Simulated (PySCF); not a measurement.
# NiBr₄: ligand-field states

What do calculations give for the ligand-field states of NiBr₄?

Computed with PySCF 2.14.0 and routines of our own; the level stands in each step. Atoms count from 0.

## 1. The system as given

5 atoms, charge 0, states of the metal's open shell are computed; geometry from: model geometry, bond lengths from ionic radii.

## 2. Ligand-field states: state-averaged CASSCF

Job settings and geometry (Å):

```
{"job": {"kind": "lf", "basis": {"metal": "x2c-TZVPall", "ligand": "x2c-SVPall"}, "nevpt": true}, "charge": 0, "metal": "Ni", "open_shell": "d6"}
Ni     0.000000     0.000000     0.000000
Br     1.281717     1.281717     1.281718
Br    -1.281717    -1.281717     1.281718
Br    -1.281717     1.281717    -1.281718
Br     1.281717    -1.281717    -1.281718
```

With the program's defaults for keys left out, this is: state-averaged CASSCF of the metal d shell, SC-NEVPT2 on the averaged canonical orbitals, state-interaction spin-orbit coupling.

Started as:

```bash
> OMP_NUM_THREADS=1 python lf_run.py task.json out
```

The driver reads the jobs from task.json and runs them one after another.

The log of the run:

```text
basis functions 176, electrons 168, active (6e, 5o)
stage 1: DIIS on the effective Fock matrix, level shift 0.30
cycle   1  E = -11927.3537996372  dE = -1.193e+04  max|g| = 3.291e+00
cycle   2  E = -11932.3431271041  dE = -4.989e+00  max|g| = 1.911e+00
cycle   3  E = -11934.2875721803  dE = -1.944e+00  max|g| = 1.133e+00
cycle   4  E = -11934.2595635797  dE =  2.801e-02  max|g| = 2.033e-01
cycle   5  E = -11933.8924739433  dE =  3.671e-01  max|g| = 4.693e-01
cycle   6  E = -11933.3969714973  dE =  4.955e-01  max|g| = 7.256e-01
cycle   7  E = -11933.1447835249  dE =  2.522e-01  max|g| = 7.607e-01
cycle   8  E = -11932.9046518704  dE =  2.401e-01  max|g| = 9.202e-01
cycle   9  E = -11932.8438568375  dE =  6.080e-02  max|g| = 9.479e-01
cycle  10  E = -11932.7440703110  dE =  9.979e-02  max|g| = 1.024e+00
cycle  11  E = -11932.7842060286  dE = -4.014e-02  max|g| = 9.369e-01
cycle  12  E = -11932.3722117654  dE =  4.120e-01  max|g| = 1.174e+00
cycle  13  E = -11932.3360323814  dE =  3.618e-02  max|g| = 1.144e+00
cycle  14  E = -11933.1355893950  dE = -7.996e-01  max|g| = 8.341e-01
cycle  15  E = -11933.1401293456  dE = -4.540e-03  max|g| = 8.721e-01
stage 2: quasi-Newton rotations from the point of smallest gradient
cycle  17  E = -11934.4030295230  dE = -1.435e-01  max|g| = 1.960e-01
cycle  19  E = -11934.4413457379  dE = -3.832e-02  max|g| = 2.746e-01
cycle  20  E = -11934.5040647959  dE = -6.272e-02  max|g| = 5.025e-01
cycle  23  E = -11934.6581751547  dE = -1.541e-01  max|g| = 2.053e-01
cycle  24  E = -11934.7705947887  dE = -1.124e-01  max|g| = 7.629e-02
cycle  25  E = -11934.8166684801  dE = -4.607e-02  max|g| = 7.646e-02
cycle  26  E = -11934.8204808110  dE = -3.812e-03  max|g| = 1.276e-02
cycle  27  E = -11934.8210765769  dE = -5.958e-04  max|g| = 1.304e-02
cycle  28  E = -11934.8216388760  dE = -5.623e-04  max|g| = 1.582e-02
cycle  29  E = -11934.8219786264  dE = -3.398e-04  max|g| = 1.331e-02
cycle  30  E = -11934.8222357255  dE = -2.571e-04  max|g| = 2.398e-03
cycle  31  E = -11934.8222490010  dE = -1.328e-05  max|g| = 1.212e-03
cycle  32  E = -11934.8222517655  dE = -2.765e-06  max|g| = 6.456e-04
cycle  33  E = -11934.8222520078  dE = -2.423e-07  max|g| = 1.603e-04
cycle  34  E = -11934.8222520491  dE = -4.131e-08  max|g| = 1.103e-04
cycle  35  E = -11934.8222520592  dE = -1.009e-08  max|g| = 4.902e-05
cycle  36  E = -11934.8222520632  dE = -3.969e-09  max|g| = 2.784e-05
cycle  37  E = -11934.8222520651  dE = -1.864e-09  max|g| = 2.702e-05
cycle  38  E = -11934.8222520658  dE = -7.240e-10  max|g| = 7.241e-06
converged average energy = -11934.8222520658

 mult deg   label        CASSCF/cm-1   NEVPT2/cm-1
   1   1   1A1                 0.0           0.0
   1   2   1E             -64771.8      492426.3
   1   1   1A1            -52907.6      498975.9
   3   3   3T1            -70829.1      499805.1
   5   2   5E             -89448.2      500595.3
   1   3   1T2            -30502.9      502137.4
   1   2   1E             -71375.1      502627.2
   3   3   3T2            -40597.3      503021.4
   1   3   1T2            -69654.9      504037.3
   1   1   1A1            -69920.5      505565.6
   3   3   3T1            -80081.3      505864.1
   3   3   3T1            -68139.2      506298.0
   3   3   3T2            -79245.4      507044.1
   3   1   3A1            -74609.1      508197.0
   1   3   1T2            -59160.5      508456.9
   1   3   1T1            -41407.4      508886.4
   3   1   3A2            -76148.8      510429.5
   3   2   3E             -78469.3      510576.8
   1   3   1T2            -74867.6      511355.3
   3   3   3T1            -75437.3      512448.2
   1   3   1T1            -72943.0      513020.0
   1   1   1A2            -72156.8      513451.6
   3   2   3E             -70235.6      513844.6
   3   3   3T1            -43611.3      514364.7
   5   3   5T2            -85708.4      516245.2
   3   2   3E             -75376.4      516714.7
   3   3   3T2            -68554.9      517225.2
   1   1   1A1            -26697.0      518050.4
   1   3   1T1            -63907.7      519721.2
   3   3   3T1            -61912.3      519874.8
   3   3   3T2            -74064.5      520457.6
   3   1   3A2            -57644.4      520583.6
   1   3   1T2            -54622.9      520916.5
   1   3   1T2            -67424.4      521666.0
   1   2   1E             -50021.8      525300.5
   3   3   3T2            -65583.8      527812.5
   1   1   1A1            -64663.6      528702.4
   3   3   3T1            -51046.4      528896.0
   1   3   1T1            -55110.4      529153.5
   1   1   1A2            -60381.5      529672.6
   1   2   1E             -65454.5      529799.1
   1   3   1T2            -37809.1      530361.6
   1   2   1E             -38737.5      535538.4

spin-orbit levels / cm-1
      0.00  x1  1A1 1.00
 492391.41  x2  1E 1.00
 498421.34  x1  1A1 0.66 3T1 0.32
 499506.23  x3  3T1 0.96
 499747.74  x1  3T1 0.64 1A1 0.32 5E 0.04
 499952.70  x3  3T1 0.97
 499959.66  x2  3T1 0.94 5E 0.05
 500524.00  x1  5E 0.98
 500540.26  x3  5E 0.96
 500558.31  x2  5E 0.94 3T1 0.05
 500558.38  x3  5E 0.96
 500568.31  x1  5E 0.95 3T1 0.04
 502062.77  x3  1T2 0.96 3T2 0.04
 502528.81  x1  3T2 0.98
 502582.05  x2  1E 0.97
 502778.60  x3  3T2 0.94 1T2 0.04
 503180.05  x3  3T2 0.98
 503242.59  x2  3T2 0.97
 504010.38  x3  1T2 0.98
 505228.60  x1  1A1 0.57 3T1 0.33 3T1 0.10
 505392.51  x1  3T1 0.61 3T1 0.20 1A1 0.17
 505560.49  x3  3T1 0.94 3T1 0.04
 506025.69  x3  3T1 0.90 3T1 0.08
 506060.42  x2  3T1 0.88 3T1 0.11
 506111.10  x3  3T1 0.89 3T2 0.06 3T1 0.04
 506309.90  x1  3T1 0.64 3T2 0.25 3T1 0.10
 506309.92  x1  3T1 0.64 3T2 0.25 3T1 0.10
 506394.48  x1  3T1 0.68 1A1 0.26 3T1 0.05
 506408.03  x3  3T1 0.89 3T1 0.08
 506756.19  x3  3T2 0.93 3T1 0.06
```

Wall time 33 s (1 thread of Arm Neoverse V2, shared host); peak memory 0.52 GiB.

Warnings kept with the result: an active orbital is not mainly the metal shell.

An active orbital is only 43 % metal, under the run's own bar for a metal shell, so levels, ζ, ground spin and magnetism of this run may not be those of the metal's shell and are not read here.

## 3. Ligand-field states: state-averaged CASSCF (bond length × 0.92)

Job settings and geometry (Å):

```
{"job": {"kind": "lf", "basis": {"metal": "x2c-TZVPall", "ligand": "x2c-SVPall"}, "nevpt": true, "reuse": true}, "charge": 0, "metal": "Ni", "open_shell": "d6"}
Ni     0.000000     0.000000     0.000000
Br     1.179180     1.179180     1.179180
Br    -1.179180    -1.179180     1.179180
Br    -1.179180     1.179180    -1.179180
Br     1.179180    -1.179180    -1.179180
```

Level: state-averaged CASSCF of the metal d shell, SC-NEVPT2 on the averaged canonical orbitals, state-interaction spin-orbit coupling.

The log of the run:

```text
basis functions 176, electrons 168, active (6e, 5o)
start from the orbitals of the previous structure
stage 1: DIIS on the effective Fock matrix, level shift 0.30
cycle   1  E = -11927.3211801776  dE = -1.193e+04  max|g| = 8.048e+00
cycle   2  E = -11933.5686647092  dE = -6.247e+00  max|g| = 5.235e-01
cycle   3  E = -11934.0421079791  dE = -4.734e-01  max|g| = 8.950e-01
cycle   4  E = -11933.9339459660  dE =  1.082e-01  max|g| = 2.959e-01
cycle   5  E = -11933.9547474380  dE = -2.080e-02  max|g| = 6.376e-01
cycle   6  E = -11933.9399762382  dE =  1.477e-02  max|g| = 2.157e-01
cycle   7  E = -11934.0426810874  dE = -1.027e-01  max|g| = 2.788e-01
cycle   8  E = -11933.9540059137  dE =  8.868e-02  max|g| = 2.324e-01
cycle   9  E = -11933.9277769122  dE =  2.623e-02  max|g| = 1.959e-01
cycle  10  E = -11933.9843297918  dE = -5.655e-02  max|g| = 8.484e-02
cycle  11  E = -11934.0054879882  dE = -2.116e-02  max|g| = 8.643e-02
cycle  12  E = -11933.9719795883  dE =  3.351e-02  max|g| = 1.403e-01
cycle  13  E = -11933.8995174891  dE =  7.246e-02  max|g| = 2.436e-01
cycle  14  E = -11933.9558649682  dE = -5.635e-02  max|g| = 1.700e-01
cycle  15  E = -11933.8823760865  dE =  7.349e-02  max|g| = 2.875e-01
stage 2: quasi-Newton rotations from the point of smallest gradient
cycle  17  E = -11934.0110982313  dE = -2.677e-02  max|g| = 3.365e-01
cycle  18  E = -11934.1273695940  dE = -1.163e-01  max|g| = 2.866e-01
cycle  20  E = -11934.2428993179  dE = -1.155e-01  max|g| = 1.790e-01
cycle  21  E = -11934.3642740145  dE = -1.214e-01  max|g| = 3.007e-01
cycle  23  E = -11934.5370437787  dE = -1.728e-01  max|g| = 1.791e-01
cycle  24  E = -11934.6761206611  dE = -1.391e-01  max|g| = 1.626e-01
cycle  26  E = -11934.7143088460  dE = -3.819e-02  max|g| = 1.191e-01
cycle  28  E = -11934.7365277036  dE = -2.222e-02  max|g| = 4.945e-02
cycle  29  E = -11934.7437014701  dE = -7.174e-03  max|g| = 2.159e-02
cycle  30  E = -11934.7444883317  dE = -7.869e-04  max|g| = 8.198e-03
cycle  31  E = -11934.7447925022  dE = -3.042e-04  max|g| = 3.811e-03
cycle  32  E = -11934.7448461154  dE = -5.361e-05  max|g| = 2.587e-03
cycle  33  E = -11934.7448565249  dE = -1.041e-05  max|g| = 7.523e-04
cycle  34  E = -11934.7448571748  dE = -6.499e-07  max|g| = 9.217e-05
cycle  35  E = -11934.7448572334  dE = -5.859e-08  max|g| = 5.921e-05
cycle  36  E = -11934.7448572361  dE = -2.678e-09  max|g| = 1.297e-05
cycle  37  E = -11934.7448572363  dE = -2.528e-10  max|g| = 2.534e-06
converged average energy = -11934.7448572363

 mult deg   label        CASSCF/cm-1   NEVPT2/cm-1
   3   3   3T1                 0.0           0.0
   1   2   1E               3687.7        3772.4
   1   3   1T2              5127.6        5530.1
   1   1   1A1              7689.2       12223.9
   5   2   5E              -6721.4       14256.6
   1   1   1A1             71528.6       17031.4
   3   3   3T1              2924.1       18602.1
   3   3   3T2              3616.9       20805.3
   3   1   3A1              7076.8       21978.4
   3   2   3E               4294.5       22394.0
   3   1   3A2              6823.7       23169.7
   1   3   1T2              8090.9       23960.6
   1   2   1E              13911.0       25641.5
   1   1   1A2              9821.0       26030.2
   1   3   1T1             10067.4       26242.6
   1   1   1A1             23313.8       26792.4
   3   2   3E               9763.3       26796.0
   3   3   3T1             10346.9       27750.3
   3   3   3T2             11498.0       28337.6
   5   3   5T2              2376.6       28600.5
   1   3   1T2             20829.6       30453.2
   1   3   1T1             18580.3       32197.2
   3   2   3E              15041.9       32915.0
   3   3   3T2             15836.8       35566.3
   3   3   3T1             22846.2       37078.2
   3   1   3A2             28774.6       37092.6
   3   3   3T1             16082.0       37571.0
   1   3   1T2             19495.9       39968.7
   3   3   3T2             20121.9       40538.9
   3   3   3T2             41691.1       40913.2
   1   1   1A1             20985.4       41455.7
   1   2   1E              20403.5       41517.0
   1   1   1A1             52122.5       42430.8
   1   3   1T2             29116.0       42652.3
   1   3   1T1             29421.0       42677.1
   1   1   1A2             25250.8       42835.3
   1   3   1T1             40871.0       43428.3
   3   3   3T1             39101.4       43552.4
   1   2   1E              33570.7       43883.0
   1   3   1T2             52122.5       44502.4
   3   3   3T1             31537.9       44993.0
   1   3   1T2             44163.5       47907.8
   1   2   1E              45095.4       49082.4

spin-orbit levels / cm-1
      0.00  x1  3T1 1.00
    477.97  x3  3T1 1.00
   1209.13  x2  3T1 0.98
   1250.81  x3  3T1 0.99
   4727.58  x2  1E 0.98
   6444.27  x3  1T2 0.99
  13141.31  x1  1A1 0.99
  15076.76  x1  5E 0.99
  15080.38  x3  5E 0.99
  15084.35  x2  5E 0.99
  15087.84  x3  5E 0.99
  15091.20  x1  5E 1.00
  17900.93  x1  1A1 1.00
  19072.27  x1  3T1 0.99
  19220.24  x3  3T1 0.98
  19676.28  x3  3T1 1.00
  19698.75  x2  3T1 1.00
  21299.28  x3  3T2 0.96 3E 0.03
  21357.85  x2  3T2 0.99
  21919.75  x3  3T2 0.96
  22305.13  x1  3T2 0.99
  22852.37  x3  3A1 0.98
  23242.22  x3  3E 0.94 3T2 0.03
  23271.57  x3  3E 0.98
  24011.41  x3  3A2 0.98
  24828.70  x3  1T2 0.95
  26504.35  x2  1E 0.98
```

Run time: 29 s. Hardware: 1 thread of Arm Neoverse V2, shared host; peak memory 0.53 GiB.

Warnings kept with the result: an active orbital is not mainly the metal shell.

An active orbital is only 44 % metal, under the run's own bar for a metal shell, so levels, ζ, ground spin and magnetism of this run may not be those of the metal's shell and are not read here.

## 4. Ligand-field states: state-averaged CASSCF (bond length × 0.96)

Job settings and geometry (Å):

```
{"job": {"kind": "lf", "basis": {"metal": "x2c-TZVPall", "ligand": "x2c-SVPall"}, "nevpt": true, "reuse": true}, "charge": 0, "metal": "Ni", "open_shell": "d6"}
Ni     0.000000     0.000000     0.000000
Br     1.230449     1.230449     1.230449
Br    -1.230449    -1.230449     1.230449
Br    -1.230449     1.230449    -1.230449
Br     1.230449    -1.230449    -1.230449
```

Level: state-averaged CASSCF of the metal d shell, SC-NEVPT2 on the averaged canonical orbitals, state-interaction spin-orbit coupling.

The log of the run:

```text
basis functions 176, electrons 168, active (6e, 5o)
start from the orbitals of the previous structure
stage 1: DIIS on the effective Fock matrix, level shift 0.30
cycle   1  E = -11932.0969342628  dE = -1.193e+04  max|g| = 4.443e+00
cycle   2  E = -11934.2019665604  dE = -2.105e+00  max|g| = 3.835e-01
cycle   3  E = -11934.1593097885  dE =  4.266e-02  max|g| = 6.279e-01
cycle   4  E = -11934.0638773317  dE =  9.543e-02  max|g| = 3.767e-01
cycle   5  E = -11934.3200197299  dE = -2.561e-01  max|g| = 1.701e-01
cycle   6  E = -11933.9224242502  dE =  3.976e-01  max|g| = 6.042e-01
cycle   7  E = -11934.4758762204  dE = -5.535e-01  max|g| = 2.190e-01
cycle   8  E = -11933.8588360206  dE =  6.170e-01  max|g| = 7.667e-01
cycle   9  E = -11932.8386181475  dE =  1.020e+00  max|g| = 1.467e+00
cycle  10  E = -11932.9817891595  dE = -1.432e-01  max|g| = 1.418e+00
cycle  11  E = -11933.2678594642  dE = -2.861e-01  max|g| = 1.302e+00
cycle  12  E = -11933.2990405317  dE = -3.118e-02  max|g| = 1.298e+00
cycle  13  E = -11933.2692916851  dE =  2.975e-02  max|g| = 1.325e+00
cycle  14  E = -11933.1913257767  dE =  7.797e-02  max|g| = 1.331e+00
cycle  15  E = -11933.1494005989  dE =  4.193e-02  max|g| = 1.356e+00
stage 2: quasi-Newton rotations from the point of smallest gradient
cycle  17  E = -11934.4742455291  dE = -1.542e-01  max|g| = 2.390e-01
cycle  18  E = -11934.5539080838  dE = -7.966e-02  max|g| = 3.280e-01
cycle  21  E = -11934.6717899328  dE = -1.179e-01  max|g| = 1.026e-01
cycle  22  E = -11934.7207142656  dE = -4.892e-02  max|g| = 1.542e-01
cycle  23  E = -11934.7430085139  dE = -2.229e-02  max|g| = 9.981e-02
cycle  26  E = -11934.7553998883  dE = -1.239e-02  max|g| = 7.845e-02
cycle  27  E = -11934.7751631769  dE = -1.976e-02  max|g| = 4.217e-02
cycle  28  E = -11934.7951280170  dE = -1.996e-02  max|g| = 3.975e-02
cycle  29  E = -11934.7976539202  dE = -2.526e-03  max|g| = 2.463e-02
cycle  32  E = -11934.7981162451  dE = -4.623e-04  max|g| = 2.468e-02
cycle  33  E = -11934.7987830170  dE = -6.668e-04  max|g| = 1.994e-02
cycle  34  E = -11934.7989829140  dE = -1.999e-04  max|g| = 7.164e-03
cycle  35  E = -11934.7990251573  dE = -4.224e-05  max|g| = 1.316e-03
cycle  36  E = -11934.7990355277  dE = -1.037e-05  max|g| = 1.258e-03
cycle  37  E = -11934.7990371676  dE = -1.640e-06  max|g| = 4.490e-04
cycle  38  E = -11934.7990373519  dE = -1.843e-07  max|g| = 4.910e-05
cycle  39  E = -11934.7990373579  dE = -6.023e-09  max|g| = 1.037e-05
cycle  40  E = -11934.7990373581  dE = -2.110e-10  max|g| = 2.567e-06
converged average energy = -11934.7990373581

 mult deg   label        CASSCF/cm-1   NEVPT2/cm-1
   3   3   3T1                 0.0           0.0
   1   2   1E               2837.3        4075.8
   1   3   1T2              4576.6        7151.8
   1   1   1A1              5450.0       13776.1
   5   2   5E             -11696.5       13866.3
   3   3   3T1             -2392.2       17366.0
   3   3   3T2             -1303.9       20468.3
   1   2   1E               9993.9       21573.7
   3   1   3A1              2628.6       21711.6
   1   1   1A1             20783.2       21814.5
   1   3   1T2              2925.3       22144.1
   3   2   3E               -491.4       22598.6
   3   1   3A2              1797.8       23235.7
   3   3   3T1              4939.2       25546.2
   1   1   1A2              5317.4       26269.2
   1   3   1T1              5113.5       26271.1
   1   3   1T2             16791.7       27778.7
   3   2   3E               4140.5       28570.2
   5   3   5T2             -5181.5       28662.0
   3   2   3E               8572.8       30273.9
   3   3   3T2              5798.7       31332.8
   3   3   3T2              9766.5       32472.9
   1   3   1T1             14012.9       32632.9
   3   3   3T2             36120.4       33345.4
   3   1   3A2             22226.8       35639.4
   1   3   1T2             46611.6       35712.4
   3   3   3T1             16767.8       35821.2
   1   1   1A1             48777.5       35965.4
   1   3   1T1             35255.6       36823.2
   3   3   3T1              9918.1       37701.5
   3   3   3T1             33466.4       39410.0
   1   3   1T2             12557.7       39648.8
   3   3   3T2             13686.5       40909.1
   1   3   1T2             23256.3       41644.4
   1   1   1A1             14625.1       41921.3
   1   2   1E              14006.5       42158.0
   1   3   1T1             23595.2       42523.3
   1   2   1E              28152.3       42855.5
   1   1   1A2             19072.1       42876.6
   3   3   3T1             26420.8       43911.0
   1   3   1T2             39508.3       46688.7
   1   2   1E              39972.2       49006.4
   1   1   1A1             69227.8      376383.5

spin-orbit levels / cm-1
      0.00  x1  3T1 1.00
    227.35  x3  3T1 1.00
    611.11  x3  3T1 1.00
    621.09  x2  3T1 1.00
   4509.79  x2  1E 0.99
   7590.26  x3  1T2 1.00
  14203.95  x1  5E 0.63 1A1 0.35
  14235.18  x3  5E 0.99
  14238.06  x1  1A1 0.65 5E 0.35
  14250.44  x2  5E 0.99
  14256.73  x3  5E 0.99
  14263.47  x1  5E 1.00
  17168.31  x1  3T1 0.97
  17507.29  x3  3T1 0.99
  18076.51  x3  3T1 1.00
  18082.97  x2  3T1 0.99
  20553.75  x2  3T2 0.96 1E 0.04
  20554.97  x3  3T2 0.98
  21096.85  x3  3T2 0.94 1T2 0.05
  21488.10  x1  3T2 1.00
  22066.93  x2  1E 0.96 3T2 0.04
  22126.52  x3  3A1 0.99
  22243.98  x1  1A1 0.97
  22607.76  x3  1T2 0.91 3T2 0.04 3E 0.04
  22986.35  x3  3E 0.96
  23036.02  x3  3E 0.95
  23634.97  x3  3A2 0.99
```

Run time: 31 s. Hardware: 1 thread of Arm Neoverse V2, shared host; peak memory 0.54 GiB.

Warnings kept with the result: an active orbital is not mainly the metal shell.

An active orbital is only 45 % metal, under the run's own bar for a metal shell, so levels, ζ, ground spin and magnetism of this run may not be those of the metal's shell and are not read here.

(Part 1 of 2 ends here.)
